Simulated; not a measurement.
A first try at a geometry optimisation of F₂H₄OSi₂, SMILES F[SiH](F)O[SiH3], using the program, Python API.

Input file `f2h4osi2.xyz`:
```text
9

F    -0.92360    1.46840    1.48230
Si   -1.35920    0.71560    0.13390
F    -1.18220    1.68090   -1.14290
O    -0.28160   -0.57080   -0.02000
Si    1.26790   -0.85410   -0.16170
H    -2.76890    0.29110    0.20160
H     1.53890   -2.30280   -0.24990
H     1.99830   -0.31430    1.05310
H     1.79880   -0.16040   -1.31360
```

The script, `opt_f2h4osi2.py`:
```python
"""Relax the F2H4OSi2 molecule."""

import logging
import sys

import dft as az
import numpy as np
import pandas as pd

logging.basicConfig(stream=sys.stdout, format="%(name)s: %(message)s")
logger = logging.getLogger("dft_job")
logger.setLevel(logging.INFO)

SETTINGS = {
    "xc": "b3lyp",
}


def main() -> None:
    geometry = az.Crystal.molecule_from_extxyz("f2h4osi2.xyz")

    base = geometry.calculation().functional(SETTINGS["xc"])
    symbols = [site.symbol for site in geometry.cartesian_sites]
    start = np.array([site.position_ang for site in geometry.cartesian_sites], dtype=float)
    def progress(event):
        if event["event"] == "relax_step":
            row = event["data"]
            logger.info(f"step {row['step']:3d}  E = {row['lagrangian_ev']:.6f} eV  max force {row['allowed_force_max_ev_ang']:.4f} eV/A")


    data = base.relax(force_tolerance=0.02, max_steps=30).session().plan().execute(on_event=progress).report
    end = np.array(data["positions_ang"])

    logger.info("reference energy %16.6f eV" % data["reference_energy_ev"])
    logger.info("total energy     %16.6f eV" % data["free_energy_ev"])
    print("occupied (up, down):", data["n_occupied"], " virtual:", data["n_virtual"], " frozen:", data["n_frozen"])

    logger.info("bond        before    after (A)")
    for i, j in [(0, 1), (1, 2), (1, 3), (1, 5), (3, 4), (4, 6), (4, 7), (4, 8)]:
        d0, d1 = (np.linalg.norm(xyz[i] - xyz[j]) for xyz in (start, end))
        print(f"{symbols[i]}{i}-{symbols[j]}{j}".ljust(10), f"{d0:8.4f} {d1:8.4f}")

    charges = data["charge_distribution"]
    table = pd.DataFrame({"atom": symbols, "mulliken": charges["mulliken_charges_e"], "lowdin": charges["lowdin_charges_e"]})
    print(table.round(3).to_string())
    print("dipole (e A):", np.round(charges["dipole_moment_e_ang"], 4) + 0.0)


if __name__ == "__main__":
    main()
```

```console
$ python opt_f2h4osi2.py
Traceback (most recent call last):
  File "opt_f2h4osi2.py", line 50, in <module>
    main()
    ~~~~^^
  File "opt_f2h4osi2.py", line 31, in main
    data = base.relax(force_tolerance=0.02, max_steps=30).session().plan().execute(on_event=progress).report
           ~~~~~~~~~~~~~~~~~~~~~~~~~~~~~~~~~~~~~~~~~~~~~~~~~~~~~~^^
  ...
dft.RefusalError: crystal.periodic: [false, false, false] — plane waves serve no molecule in free space; run it in a periodic box (the manual's SCF settings, § Molecules in a box). Leave crystal.periodic out and type crystal.lattice, kpoints, scf.occupations.method, an open shell's moments and, for an ion, output.charged_corrections. Or set basis.gaussian
```
(Library frames cut from the traceback.)

What is wrong, and how is it mended?

The fault: no basis is stated. The change:

```diff
--- before
+++ after
@@ -14,2 +14,3 @@
 SETTINGS = {
+    "basis": "def2-SVP",
     "xc": "b3lyp",
@@ -21,3 +22,3 @@
 
-    base = geometry.calculation().functional(SETTINGS["xc"])
+    base = geometry.calculation().basis(gaussian=SETTINGS["basis"]).functional(SETTINGS["xc"])
     symbols = [site.symbol for site in geometry.cartesian_sites]
@@ -30,3 +31,3 @@
 
-    data = base.relax(force_tolerance=0.02, max_steps=30).session().plan().execute(on_event=progress).report
+    data = base.relax(force_tolerance=0.02, max_steps=100).session().plan().execute(on_event=progress).report
     end = np.array(data["positions_ang"])
```

After the fix:

Output of `python opt_f2h4osi2.py`:
```text
dft_job: step   1  E = -23296.569556 eV  max force 4.3784 eV/A
dft_job: step   2  E = -23296.746484 eV  max force 2.4066 eV/A
dft_job: step   3  E = -23296.831030 eV  max force 0.8402 eV/A
dft_job: step   4  E = -23296.851130 eV  max force 0.1173 eV/A
dft_job: step   5  E = -23296.852184 eV  max force 0.0530 eV/A
dft_job: step   6  E = -23296.852349 eV  max force 0.0131 eV/A
dft_job: reference energy    -23296.852605 eV
dft_job: total energy        -23296.852605 eV
occupied (up, down): [29, 29]  virtual: [69, 69]  frozen: 0
dft_job: bond        before    after (A)
F0-Si1       1.6046   1.6118
Si1-F2       1.6104   1.6117
Si1-O3       1.6852   1.6230
Si1-H5       1.4738   1.4660
O3-Si4       1.5815   1.6715
Si4-H6       1.4765   1.4864
Si4-H7       1.5168   1.4886
Si4-H8       1.4457   1.4886
  atom  mulliken  lowdin
0    F    -0.332  -0.017
1   Si     1.016   0.099
2    F    -0.332  -0.017
3    O    -0.548  -0.065
4   Si     0.639   0.382
5    H    -0.130  -0.094
6    H    -0.106  -0.096
7    H    -0.104  -0.096
8    H    -0.104  -0.096
dipole (e A): [ 0.1041 -0.3288 -0.0274]
```

Caveats:
- Total energies depend on the basis set; only differences at equal settings carry meaning.
- The end point is the stationary point reached from this start; no frequency run checks that it is a minimum, and the basis set is modest.
- The Löwdin charges here are taken after orthogonalising the functions within each atom; they differ from plain Löwdin charges, and their signs can be unphysical.
- b3lyp holds the VWN-RPA fit, as in Gaussian; the form of ORCA and Turbomole is b3lyp5.
- Wall time of the script: 24 s on 1 thread of Arm Neoverse V2, with other jobs on the host, peak memory 0.31 GiB.

(Lines on the test bed's own set-up are left out of the output.)
